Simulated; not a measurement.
# BaC2: a trial structure relaxed, part 2 of 2

Aim: relax BaC2 from this start, random cell with space group Pma2 (No. 28), and see where it ends.

DFT PBE, scalar-relativistic, plane waves, PAW.

**3. The relaxation (candidate A)**

The input, input.yaml:

```yaml
crystal:
  lattice:
    - [4.8794109492, 0.0, 0.0]
    - [0.0, 4.020509362, 0.0]
    - [0.0, 0.0, 7.8230090776]
  atoms:
    - { symbol: Ba, position: [0.75, 0.0, 0.7092719385] }
    - { symbol: Ba, position: [0.25, 0.0, 0.2907280615] }
    - { symbol: C, position: [0.111158349, 0.5, 0.5577991256] }
    - { symbol: C, position: [0.388841651, 0.5, 0.5577991256] }
    - { symbol: C, position: [0.888841651, 0.5, 0.4422008744] }
    - { symbol: C, position: [0.611158349, 0.5, 0.4422008744] }
basis:
  ecutwfc: 420
kpoints:
  mp_grid: { grid: [8, 10, 6] }
hamiltonian:
  xc: pbe
scf:
  occupations: { method: gaussian, width: 0.1 }
output:
  forces: true
  stress: true
  eigenvalues: true
relax:
  adjacent_minimum: "off"
  f_tol: 0.01
  max_steps: 80
  cell: { stress_tol: 0.05 }
```

Run with:

```console
dft run input.yaml --threads 1 --pin off --max-ram 2560MiB --backend cpu --events-out ev --progress --plain --runs-dir out
```

Standard output:

```text
Warning: RAYON_NUM_THREADS=1 ignored (pool sized by the plan → 1); use --threads N
Engine: dft, x86_64-unknown-linux-gnu
Pseudopotentials: kind: paw
Pseudopotential: Ba, paw, valence charge 10, recommended cutoff 420 eV (normal), Ba.paw
Pseudopotential: C, paw, valence charge 4, recommended cutoff 420 eV (normal), C.paw
Functional definition: PBE
  parameter kappa = 0.804
  parameter beta = 0.06672455060314922
  exchange = pbe_x(kappa = kappa, mu = beta*pi^2/3)
  correlation = pbe_c(beta = beta)
Crystal: 6 atoms, lattice volume = 153.470 Å³
Basis set: ecut = 420 eV, 3003 PW (Γ), exchange–correlation on 72×54×108 points (8 copies of the dense FFT grid, shifted against one another)
Bands: 24, of which v1, the nominal top of the filled ones, is band 18 counted from 1 (17 counted from 0)
Symmetry: 8 space group operations
Space group: Pmma (ITA 51), of the structure as read, at distance tolerance 5.4e-5 Å
k-points: 120 of 480
Non-local potential: Ba, projectors of the file, l = 0: 3, l = 1: 2, l = 2: 2, l = 3: 2
Non-local potential: C, projectors of the file, l = 0: 2, l = 1: 2, l = 2: 1
PAW form: soft (Blöchl's): semilocal exchange-correlation on the pseudo side does not see the compensation charge
PAW one-centre angular grid: Ba, 194 points (default); XC on 64 Gauss nodes
PAW one-centre angular grid: C, 110 points (default); XC on 64 Gauss nodes
Initial density: superposition of atomic densities (neutral atoms: chi_scale 0, normalization atom), corrected by the library's trained network
Initial wavefunctions: pseudopotential atomic-orbital guess
Functional: x = pbe(κ = 0.804, μ = 0.2195149727645171), c = pbe(β = 0.06672455060314922)
SCF iter   1: F=—  HF=-12901.277099 eV  |F-HF|=—  |Δ(HF+E_count)|=         —  Δρ=7.41e-3  dr2=2.05e-1  ethr=1.77e-3  ⟨swp⟩=8.0  Hψ=17468  notcnv=0
preconditioner: auto → Kerker (q_TF=auto, 2.143 Å⁻¹)  [metal: Δε(μ)=0.038 eV  Ē_g=10.934 eV  σ=0.100 eV  W_gap=0.21  n_scr=24 (ndim 8)  ℏωp=16.2 eV  f_vac=0.005  D(μ)=1.95/eV (n_scr^D=8)]
SCF iter   2: F=—  HF=-12901.258210 eV  |F-HF|=—  |Δ(HF+E_count)|=   1.89e-2  Δρ=4.04e-3  dr2=6.77e-2  ethr=5.70e-4  ⟨swp⟩=1.5  Hψ=3930  notcnv=0  defer=16
SCF iter   3: F=—  HF=-12901.249876 eV  |F-HF|=—  |Δ(HF+E_count)|=   8.33e-3  Δρ=9.30e-4  dr2=7.69e-3  ethr=1.88e-4  ⟨swp⟩=2.8  Hψ=4496  notcnv=0  defer=16
SCF iter   4: F=—  HF=-12901.249397 eV  |F-HF|=—  |Δ(HF+E_count)|=   4.79e-4  Δρ=4.31e-4  dr2=8.66e-4  ethr=2.14e-5  ⟨swp⟩=1.8  Hψ=3106  notcnv=0  defer=16
SCF iter   5: F=—  HF=-12901.249490 eV  |F-HF|=—  |Δ(HF+E_count)|=   9.30e-5  Δρ=1.24e-4  dr2=4.11e-5  ethr=2.41e-6  ⟨swp⟩=2.2  Hψ=3788  notcnv=0  defer=16
SCF iter   6: F=—  HF=-12901.249490 eV  |F-HF|=—  |Δ(HF+E_count)|=   3.22e-7  Δρ=3.25e-5  dr2=2.25e-6  ethr=1.14e-7  ⟨swp⟩=2.2  Hψ=4540  notcnv=0  defer=120
SCF iter   7: F=—  HF=-12901.249491 eV  |F-HF|=—  |Δ(HF+E_count)|=   1.60e-6  Δρ=8.43e-6  dr2=3.20e-7  ethr=6.26e-9  ⟨swp⟩=2.4  Hψ=4422  notcnv=0  defer=121
SCF iter   8: F=-12901.249492 eV  HF=-12901.249492 eV  |F-HF|=1.04e-8  |Δ(HF+E_count)|=   1.62e-7  Δρ=3.11e-6  dr2=4.54e-8  ethr=2.78e-10  ⟨swp⟩=10.6  Hψ=15175  notcnv=0
SCF 1 converged in 8 iterations: F = -12901.249492 eV  dr2 = 4.54e-8
relax step   1: F+E_penalty+E_count = -12901.24949152 eV  Δ(F+E_penalty+E_count) = +0.000e0 eV  max|allowed force component| = 9.889e-2 eV/Å  Δτ_max = 0.0000 Å  P = +0.187 GPa  Ω = 153.470 Å³  (8 SCF iters, dr2 threshold 1.00e-7 eV, accepted)
Crystal: 6 atoms, lattice volume = 155.694 Å³
Basis set: ecut = 420 eV, 3047 PW (Γ), exchange–correlation on 72×54×108 points (8 copies of the dense FFT grid, shifted against one another)
Initial density: handed on by an earlier stage of this run
Initial wavefunctions: those handed on with the density
iter 1 solved again at ethr=2.23e-4 eV; its pass at ethr=3.10e-3 eV (dr2=8.03e-2 eV) is discarded
SCF iter   1: F=—  HF=-12901.258743 eV  |F-HF|=—  |Δ(HF+E_count)|=         —  Δρ=2.78e-3  dr2=8.09e-2  ethr=2.23e-4  ⟨swp⟩=1.0  Hψ=17458  notcnv=0
preconditioner: auto → Kerker (q_TF=auto, 2.137 Å⁻¹)  [metal: Δε(μ)=0.031 eV  Ē_g=10.880 eV  σ=0.100 eV  W_gap=0.17  n_scr=24 (ndim 8)  ℏωp=16.2 eV  f_vac=0.000  D(μ)=1.99/eV (n_scr^D=8)]
SCF iter   2: F=—  HF=-12901.250625 eV  |F-HF|=—  |Δ(HF+E_count)|=   8.12e-3  Δρ=1.24e-3  dr2=2.63e-2  ethr=2.23e-4  ⟨swp⟩=1.0  Hψ=2880  notcnv=0
SCF iter   3: F=—  HF=-12901.246649 eV  |F-HF|=—  |Δ(HF+E_count)|=   3.98e-3  Δρ=5.71e-4  dr2=4.69e-3  ethr=7.30e-5  ⟨swp⟩=1.2  Hψ=2904  notcnv=0
SCF iter   4: F=—  HF=-12901.245621 eV  |F-HF|=—  |Δ(HF+E_count)|=   1.03e-3  Δρ=2.27e-4  dr2=1.48e-4  ethr=1.30e-5  ⟨swp⟩=2.1  Hψ=3529  notcnv=0
SCF iter   5: F=—  HF=-12901.245591 eV  |F-HF|=—  |Δ(HF+E_count)|=   2.96e-5  Δρ=8.26e-5  dr2=2.64e-5  ethr=4.11e-7  ⟨swp⟩=2.7  Hψ=4647  notcnv=0
SCF iter   6: F=—  HF=-12901.245594 eV  |F-HF|=—  |Δ(HF+E_count)|=   2.80e-6  Δρ=2.67e-5  dr2=1.27e-6  ethr=7.32e-8  ⟨swp⟩=2.7  Hψ=4820  notcnv=0
SCF iter   7: F=-12901.245595 eV  HF=-12901.245595 eV  |F-HF|=9.19e-8  |Δ(HF+E_count)|=   9.03e-7  Δρ=5.84e-6  dr2=9.88e-8  ethr=1.67e-9  ⟨swp⟩=7.5  Hψ=14524  notcnv=0
SCF 2 converged in 7 iterations: F = -12901.245595 eV  dr2 = 9.88e-8
relax step   2: F+E_penalty+E_count = -12901.24559488 eV  Δ(F+E_penalty+E_count) = +3.897e-3 eV  max|allowed force component| = 1.642e-1 eV/Å  Δτ_max = 0.0269 Å  P = -0.526 GPa  Ω = 155.694 Å³  energy of the carried Pulay correction = -1.817e-3 eV  (7 SCF iters, dr2 threshold 6.00e-7 eV, rejected (line search))
Crystal: 6 atoms, lattice volume = 154.631 Å³
Basis set: ecut = 420 eV, 3023 PW (Γ), exchange–correlation on 72×54×108 points (8 copies of the dense FFT grid, shifted against one another)
iter 1 solved again at ethr=1.12e-4 eV; its pass at ethr=3.10e-3 eV (dr2=4.03e-2 eV) is discarded
SCF iter   1: F=—  HF=-12901.258307 eV  |F-HF|=—  |Δ(HF+E_count)|=         —  Δρ=1.95e-3  dr2=3.95e-2  ethr=1.12e-4  ⟨swp⟩=1.0  Hψ=15358  notcnv=0
preconditioner: auto → Kerker (q_TF=auto, 2.140 Å⁻¹)  [metal: Δε(μ)=0.030 eV  Ē_g=10.883 eV  σ=0.100 eV  W_gap=0.17  n_scr=24 (ndim 8)  ℏωp=16.1 eV  f_vac=0.000  D(μ)=1.79/eV (n_scr^D=4)]
SCF iter   2: F=—  HF=-12901.254233 eV  |F-HF|=—  |Δ(HF+E_count)|=   4.07e-3  Δρ=8.76e-4  dr2=1.32e-2  ethr=1.10e-4  ⟨swp⟩=1.0  Hψ=2880  notcnv=0
SCF iter   3: F=—  HF=-12901.252121 eV  |F-HF|=—  |Δ(HF+E_count)|=   2.11e-3  Δρ=3.56e-4  dr2=2.03e-3  ethr=3.66e-5  ⟨swp⟩=1.2  Hψ=2911  notcnv=0
SCF iter   4: F=—  HF=-12901.251679 eV  |F-HF|=—  |Δ(HF+E_count)|=   4.41e-4  Δρ=1.26e-4  dr2=6.77e-5  ethr=5.63e-6  ⟨swp⟩=2.6  Hψ=4483  notcnv=0
SCF iter   5: F=—  HF=-12901.251651 eV  |F-HF|=—  |Δ(HF+E_count)|=   2.87e-5  Δρ=3.49e-5  dr2=4.98e-6  ethr=1.88e-7  ⟨swp⟩=2.5  Hψ=4549  notcnv=0
SCF iter   6: F=—  HF=-12901.251652 eV  |F-HF|=—  |Δ(HF+E_count)|=   1.12e-6  Δρ=1.26e-5  dr2=4.68e-7  ethr=1.38e-8  ⟨swp⟩=2.6  Hψ=4836  notcnv=0
SCF iter   7: F=—  HF=-12901.251653 eV  |F-HF|=—  |Δ(HF+E_count)|=   1.34e-6  Δρ=3.41e-6  dr2=3.19e-8  ethr=1.30e-9  ⟨swp⟩=2.7  Hψ=4783  notcnv=0
SCF iter   8: F=—  HF=-12901.251653 eV  |F-HF|=—  |Δ(HF+E_count)|=   4.07e-8  Δρ=9.24e-7  dr2=2.59e-9  ethr=8.87e-11  ⟨swp⟩=2.0  Hψ=4543  notcnv=0
SCF iter   9: F=—  HF=-12901.251653 eV  |F-HF|=—  |Δ(HF+E_count)|=   2.84e-9  Δρ=2.66e-7  dr2=2.36e-10  ethr=7.18e-12  ⟨swp⟩=2.5  Hψ=4842  notcnv=0
SCF iter  10: F=-12901.251653 eV  HF=-12901.251653 eV  |F-HF|=3.09e-11  |Δ(HF+E_count)|=  1.87e-10  Δρ=1.01e-7  dr2=3.45e-11  ethr=1.00e-12  ⟨swp⟩=5.8  Hψ=11562  notcnv=0
SCF 3 converged in 10 iterations: F = -12901.251653 eV  dr2 = 3.45e-11
relax step   3: F+E_penalty+E_count = -12901.25165332 eV  Δ(F+E_penalty+E_count) = -2.162e-3 eV  max|allowed force component| = 6.415e-2 eV/Å  Δτ_max = 0.0057 Å  P = +0.029 GPa  Ω = 154.631 Å³  energy of the carried Pulay correction = -9.519e-4 eV  (10 SCF iters, accepted)
[... 11 lines left out ...]
relax step   4: F+E_penalty+E_count = -12901.25219560 eV  Δ(F+E_penalty+E_count) = -5.423e-4 eV  max|allowed force component| = 2.750e-2 eV/Å  Δτ_max = 0.0088 Å  P = -0.081 GPa  Ω = 156.046 Å³  energy of the carried Pulay correction = -2.103e-3 eV  (6 SCF iters, dr2 threshold 2.57e-7 eV, accepted)
[... 11 lines left out ...]
relax step   5: F+E_penalty+E_count = -12901.25236502 eV  Δ(F+E_penalty+E_count) = -1.694e-4 eV  max|allowed force component| = 3.235e-2 eV/Å  Δτ_max = 0.0037 Å  P = +0.010 GPa  Ω = 156.168 Å³  energy of the carried Pulay correction = -2.201e-3 eV  (6 SCF iters, dr2 threshold 4.73e-8 eV, accepted)
[... 9 lines left out ...]
relax step   6: F+E_penalty+E_count = -12901.25251893 eV  Δ(F+E_penalty+E_count) = -1.539e-4 eV  max|allowed force component| = 1.551e-2 eV/Å  Δτ_max = 0.0019 Å  P = -0.050 GPa  Ω = 156.047 Å³  energy of the carried Pulay correction = -2.103e-3 eV  (5 SCF iters, dr2 threshold 6.54e-8 eV, accepted)
[... 9 lines left out ...]
relax step   7: F+E_penalty+E_count = -12901.25263642 eV  Δ(F+E_penalty+E_count) = -1.175e-4 eV  max|allowed force component| = 1.915e-3 eV/Å  Δτ_max = 0.0008 Å  P = -0.005 GPa  Ω = 155.980 Å³  energy of the carried Pulay correction = -2.049e-3 eV  (5 SCF iters, dr2 threshold 4.76e-8 eV, accepted)
Initial wavefunctions: pseudopotential atomic-orbital guess (no wavefunctions were taken with the density)
iter 1 solved again at ethr=4.03e-7 eV; its pass at ethr=3.10e-3 eV (dr2=1.45e-4 eV) is discarded
SCF iter   1: F=—  HF=-12901.254881 eV  |F-HF|=—  |Δ(HF+E_count)|=         —  Δρ=5.24e-5  dr2=7.83e-7  ethr=4.03e-7  ⟨swp⟩=3.3  Hψ=24866  notcnv=0
preconditioner: auto → Kerker (q_TF=auto, 2.137 Å⁻¹)  [metal: Δε(μ)=0.008 eV  Ē_g=10.869 eV  σ=0.100 eV  W_gap=0.05  n_scr=24 (ndim 8)  ℏωp=16.1 eV  f_vac=0.000  D(μ)=1.94/eV (n_scr^D=4)]
SCF iter   2: F=—  HF=-12901.254866 eV  |F-HF|=—  |Δ(HF+E_count)|=   1.48e-5  Δρ=2.74e-5  dr2=1.48e-7  ethr=2.17e-9  ⟨swp⟩=2.3  Hψ=5200  notcnv=0
SCF iter   3: F=—  HF=-12901.254867 eV  |F-HF|=—  |Δ(HF+E_count)|=   9.45e-7  Δρ=4.84e-6  dr2=6.27e-9  ethr=4.12e-10  ⟨swp⟩=2.0  Hψ=4807  notcnv=0
SCF iter   4: F=—  HF=-12901.254867 eV  |F-HF|=—  |Δ(HF+E_count)|=   2.94e-8  Δρ=3.31e-7  dr2=7.77e-10  ethr=1.74e-11  ⟨swp⟩=2.0  Hψ=4818  notcnv=0
SCF iter   5: F=—  HF=-12901.254867 eV  |F-HF|=—  |Δ(HF+E_count)|=  6.37e-11  Δρ=1.24e-7  dr2=1.37e-10  ethr=2.16e-12  ⟨swp⟩=2.2  Hψ=3715  notcnv=0
SCF iter   6: F=-12901.254867 eV  HF=-12901.254867 eV  |F-HF|=3.64e-12  |Δ(HF+E_count)|=  3.64e-12  Δρ=3.50e-8  dr2=4.67e-12  ethr=1.00e-12  ⟨swp⟩=5.8  Hψ=11854  notcnv=0
SCF 8 converged in 6 iterations: F = -12901.254867 eV  dr2 = 4.67e-12
relax step   8: F+E_penalty+E_count = -12901.25486743 eV  Δ(F+E_penalty+E_count) = -2.231e-3 eV  max|allowed force component| = 2.022e-3 eV/Å  Δτ_max = 0.0000 Å  P = +0.016 GPa  Ω = 155.980 Å³  stress off target by 3.60e-2 GPa  SCF on the basis re-selected at this cell (its energy is not comparable with the rows above)  (6 SCF iters)
basis re-selected at this cell: Δ(F+E_penalty+E_count) = -2.231e-3 eV, ΔP = +0.021 GPa vs the last step (what re-selecting the basis moved, of the pressure what is left beyond the Pulay correction that the steps carried, after the strain that the cell walked since its last selection, with what the two solves' SCF thresholds leave and, on support functions, any second-order correction that the steps lacked; it is no measure of the basis error at this ecutwfc). This SCF's stress stands 3.60e-2 GPa from its target on what of the cell is left free (relax.cell.stress_tol is 5.00e-2 GPa) and its largest allowed force component is 2.02e-3 eV/Å (relax.f_tol is 1.00e-2 eV/Å): within both
SCF converged after 6 iterations
Free energy (F): -12901.254867 eV
Harris-Foulkes:  -12901.254867 eV  (|F-HF|=3.64e-12)
Internal energy: -12901.245183 eV  (E = F + TS)
E sigma→0 (E₀):  -12901.250025 eV
Entropy (-TS):   -0.009684 eV (-1.614 meV/atom)
Fermi energy:    6.553769 eV
--- Per-component energies (eV) ---
  E_band       = -197.288842
  E_kinetic    = 694.259677
  E_local      = -2354.538987  (includes V_loc(G=0)·N_el)
  E_nonlocal   = 222.925597
  E_hartree    = 922.480736
  E_xc         = -526.946827
  E_vxc        = -507.438585  (∫ρ·V_xc dr)
  E_paw        = -10848.041279  (= ΣΔE_a)
  E_vpaw       = -97.458143  (= ΣTr[D̂ρ^β])
  E_aug_tail   = 0.000027  (compensation charges beyond the density's cutoff)
  E_ewald      = -1011.384126
  E_smearing   = -0.009684  (= −TS)
  E_closure    = -0.000000  (closes the sum)
  Σ components = -12901.254867   (vs F -12901.254867, Δ=0.00e0)
--- Forces (eV/Å), atoms counted from 1 ---
  atom   1  Ba     0.00000000     0.00000000     0.00001221
  atom   2  Ba    -0.00000000    -0.00000000    -0.00001221
  atom   3  C     -0.00132796     0.00000000    -0.00202216
  atom   4  C      0.00132796     0.00000000    -0.00202216
  atom   5  C      0.00132796    -0.00000000     0.00202216
  atom   6  C     -0.00132796    -0.00000000     0.00202216
  max |Σ_I F_I| component: 5.20e-18 eV/Å
--- Stress (GPa, compression-positive) ---
       -0.017265       0.000000       0.000000
        0.000000       0.028866       0.000000
        0.000000       0.000000       0.036003
  P = ⅓ Tr σ = 0.0159 GPa (0.159 kbar)
--- Band table (eV; the first three rows and the last of 120) ---
  k-point 0: bands = ["-22.2677", "-22.2124", "-11.0829", "-8.1477", "-7.9177", "-7.3699", "-7.3546", "-7.1839", "-7.1804", "-6.8647", "-5.9942", "-1.9423", "-0.1123", "0.3930", "3.9477", "4.0720", "4.6112", "4.8212", "5.9546", "6.8602", "7.4245", "8.3661", "8.8276", "9.2135"]
  k-point 1: bands = ["-22.2673", "-22.2128", "-11.0825", "-8.1466", "-7.9229", "-7.3719", "-7.3539", "-7.1811", "-7.1738", "-6.8695", "-5.9931", "-1.9424", "-0.1188", "0.3933", "3.9469", "4.1142", "4.6115", "4.8206", "5.9235", "6.8560", "7.5046", "8.4532", "8.8156", "9.2169"]
  k-point 2: bands = ["-22.2665", "-22.2137", "-11.0817", "-8.1446", "-7.9331", "-7.3760", "-7.3526", "-7.1826", "-7.1530", "-6.8800", "-5.9909", "-1.9428", "-0.1317", "0.3938", "3.9451", "4.2033", "4.6118", "4.8195", "5.8583", "6.8611", "7.6608", "8.7040", "8.8318", "9.2256"]
  k-point 119: bands = ["-22.1752", "-22.1752", "-10.2113", "-10.2113", "-7.7069", "-7.7069", "-7.3899", "-7.3899", "-7.2857", "-7.2857", "-3.5714", "-3.5714", "1.2169", "1.2169", "1.3624", "1.3624", "6.9723", "6.9723", "7.8278", "7.8278", "7.9746", "7.9746", "8.5872", "8.5872"]
--- Relaxed structure (7 steps of the walk, 6 accepted, 1 SCFs on fresh bases) ---
  F+E_penalty+E_count = -12901.25486743 eV   max|allowed force component| = 2.022e-3 eV/Å   (the final SCF, on the basis selected at the relaxed cell)
  cell:  # Å, volume = 155.9795 Å³
    - [4.90102625997105, 0.0, 0.0]
    - [0.0, 4.021104175124466, 0.0]
    - [0.0, 0.0, 7.914713648685278]
  atoms:
    - { symbol: Ba, position: [0.75, 0.0, 0.70879459090546] }
    - { symbol: Ba, position: [0.24999999999999997, 0.0, 0.29120540909453985] }
    - { symbol: C, position: [0.11215848960624508, 0.5, 0.5553876993728302] }
    - { symbol: C, position: [0.387841510393755, 0.5, 0.5553876993728302] }
    - { symbol: C, position: [0.887841510393755, 0.5, 0.4446123006271698] }
    - { symbol: C, position: [0.6121584896062451, 0.5, 0.4446123006271698] }
```

Wall time 1.8 min (1 thread of Intel Xeon 6975P-C (Granite Rapids), shared host); peak memory 0.67 GiB.

Relaxation path:

| step | E - E(step 1) (eV/cell) | largest force component (eV/Å) | pressure (GPa) | volume (Å³) |
| --- | --- | --- | --- | --- |
| 1 | 0.0000 | 0.0989 | 0.19 | 153.47 |
| 2 | 0.0039 | 0.1642 | -0.53 | 155.69 |
| 3 | -0.0022 | 0.0641 | 0.03 | 154.63 |
| 4 | -0.0027 | 0.0275 | -0.08 | 156.05 |
| 5 | -0.0029 | 0.0324 | 0.01 | 156.17 |
| 6 | -0.0030 | 0.0155 | -0.05 | 156.05 |
| 7 | -0.0031 | 0.0019 | 0.00 | 155.98 |
| 8 | -0.0054 | 0.0020 | 0.02 | 155.98 |

Step 1 is the start. Step 8 repeats the geometry before it on a plane-wave basis chosen anew for that cell, so its energy need not be comparable with the rows above. Step 2 was tried and not accepted.

|  | before | after | change |
| --- | --- | --- | --- |
| a (Å) | 4.879 | 4.901 | +0.4 % |
| b (Å) | 4.021 | 4.021 | 0.0 % |
| c (Å) | 7.823 | 7.915 | +1.2 % |
| volume (Å³/atom) | 25.58 | 26.00 | +1.6 % |
| shortest distance (Å) | 1.355 | 1.351 | -0.3 % |
| space group (0.01 Å) | Pmma | Pmma | same |

Forces and stress were held to the start's 8 operations: a distortion of lower symmetry was not tested.

**4. Variant: ecutwfc 300 eV, occupations.method fermi_dirac, occupations.width 0.001**

The input, input.yaml:

```yaml
crystal:
  lattice:
    - [4.90102626, 0.0, 0.0]
    - [0.0, 4.0211041751, 0.0]
    - [0.0, 0.0, 7.9147136487]
  atoms:
    - { symbol: Ba, position: [0.75, 0.0, 0.7087945909] }
    - { symbol: Ba, position: [0.25, 0.0, 0.2912054091] }
    - { symbol: C, position: [0.1121584896, 0.5, 0.5553876994] }
    - { symbol: C, position: [0.3878415104, 0.5, 0.5553876994] }
    - { symbol: C, position: [0.8878415104, 0.5, 0.4446123006] }
    - { symbol: C, position: [0.6121584896, 0.5, 0.4446123006] }
basis:
  ecutwfc: "300 eV"
kpoints:
  mp_grid: { grid: [8, 10, 6] }
hamiltonian:
  xc: pbe
scf:
  occupations: { method: fermi_dirac, width: 0.001 }
output:
  forces: true
  eigenvalues: true
  stress: true
```

Run with:

```console
dft run input.yaml --threads 1 --pin off --max-ram 2560MiB --backend cpu --events-out ev --progress --plain --runs-dir out
```

Standard output, cut to the lines that bear on the results:

```text
Warning: basis.ecutwfc = 300 eV is below the records' recommended 420 eV, and the density's cutoff is lower with it unless basis.ecutrho_ratio is high enough to keep the records' density cutoff: compare with a run at a higher cutoff
Warning: RAYON_NUM_THREADS=1 ignored (pool sized by the plan → 1); use --threads N
[...]
Pseudopotentials: kind: paw
Pseudopotential: Ba, paw, valence charge 10, recommended cutoff 420 eV (normal), Ba.paw
Pseudopotential: C, paw, valence charge 4, recommended cutoff 420 eV (normal), C.paw
Functional definition: PBE
[...]
Crystal: 6 atoms, lattice volume = 155.980 Å³
Basis set: ecut = 300 eV, 1829 PW (Γ), exchange–correlation on 60×48×90 points (8 copies of the dense FFT grid, shifted against one another)
Bands: 24, of which v1, the nominal top of the filled ones, is band 18 counted from 1 (17 counted from 0)
Symmetry: 8 space group operations
Space group: Pmma (ITA 51), of the structure as read, at distance tolerance 5.4e-5 Å
k-points: 120 of 480
[...]
SCF iter   1: F=—  HF=-12900.709032 eV  |F-HF|=—  |Δ(HF+E_count)|=         —  Δρ=8.23e-3  dr2=1.76e-1  ethr=1.77e-3  ⟨swp⟩=8.1  Hψ=16789  notcnv=0
[...]
SCF iter   7: F=-12900.693657 eV  HF=-12900.693657 eV  |F-HF|=3.46e-8  |Δ(HF+E_count)|=   6.85e-7  Δρ=4.76e-6  dr2=6.15e-8  ethr=2.78e-10  ⟨swp⟩=9.6  Hψ=15744  notcnv=0
[...]
SCF converged after 7 iterations
Free energy (F): -12900.693657 eV
[...]
E sigma→0 (E₀):  -12900.693647 eV
Entropy (-TS):   -0.000019 eV (-0.003 meV/atom)
Fermi energy:    6.556645 eV
[...]
--- Forces (eV/Å), atoms counted from 1 ---
  atom   1  Ba     0.00000000     0.00000000     0.00898089
  atom   2  Ba     0.00000000     0.00000000    -0.00898089
  atom   3  C     -0.08393885     0.00000000     0.09143916
  atom   4  C      0.08393885     0.00000000     0.09143916
  atom   5  C      0.08393885     0.00000000    -0.09143916
  atom   6  C     -0.08393885     0.00000000    -0.09143916
[...]
--- Stress (GPa, compression-positive) ---
        0.721791       0.000000       0.000000
        0.000000       0.072845       0.000000
        0.000000       0.000000       0.216837
  P = ⅓ Tr σ = 0.3372 GPa (3.372 kbar)
--- Band table (eV; the first three rows and the last of 120) ---
[... band rows left out ...]
[...]
```

Run time: 8.4 s. Hardware: 1 thread of Intel Xeon 6975P-C (Granite Rapids), shared host; peak memory 0.51 GiB.

| run | ending | energy change | pressure (GPa) | gap (eV) | force (eV/Å) | cycles | time |
| --- | --- | --- | --- | --- | --- | --- | --- |
| step 3 | converged | 0 | 0.0 | 0.00 | 0.00 | - | 1.8 min |
| variant | converged | +92.7 meV/atom (σ→0) | 0.3 | 0.00 | 0.12 | 7 | 8.4 s |

Changing the cutoff and smearing moves the energy by +92.7 meV/atom (σ→0 values), and the pressure goes from 0.0 to 0.3 GPa and the largest force goes from 0.00 to 0.12 eV/Å. More than one kind of setting changed, and this run alone doesn't tell their shares apart. The log warns that the cutoff is under what these potentials recommend, so the shift holds truncation error. The variant is not converged in its settings.

**5. Ranking**

This closing draws on all 2 parts. Changes of volume or cell count from the first structure of part 1.

Formation energies count from the elements, computed with the same settings in runs not shown here.

Rows marked E are candidates relaxed earlier by the same steps.

| candidate | start | space group at the end | atoms | volume (Å³/atom) | energy above the lowest (meV/atom) | gap on the mesh (eV) | formation energy (eV/atom) |
| --- | --- | --- | --- | --- | --- | --- | --- |
| A | random cell with space group Pma2 (No. 28) | Pmma | 6 | 26.00 | 0.0 | 0.00 | +0.268 |
| E1 | ThCu2 type (P6/mmm, No. 191) | P6/mmm | 3 | 12.36 | 1063.0 | 0.00 | +1.331 |

**Reading.** A (Pmma) is lowest, 1063 meV/atom under E1. The ranking holds among these candidates alone. Candidate A ended in another space group than at the start: Pma2 to Pmma. The lowest formation energy here, +0.27 eV/atom, is positive, so the elements lie lower than the structures tried; another structure of the compound can lie lower.
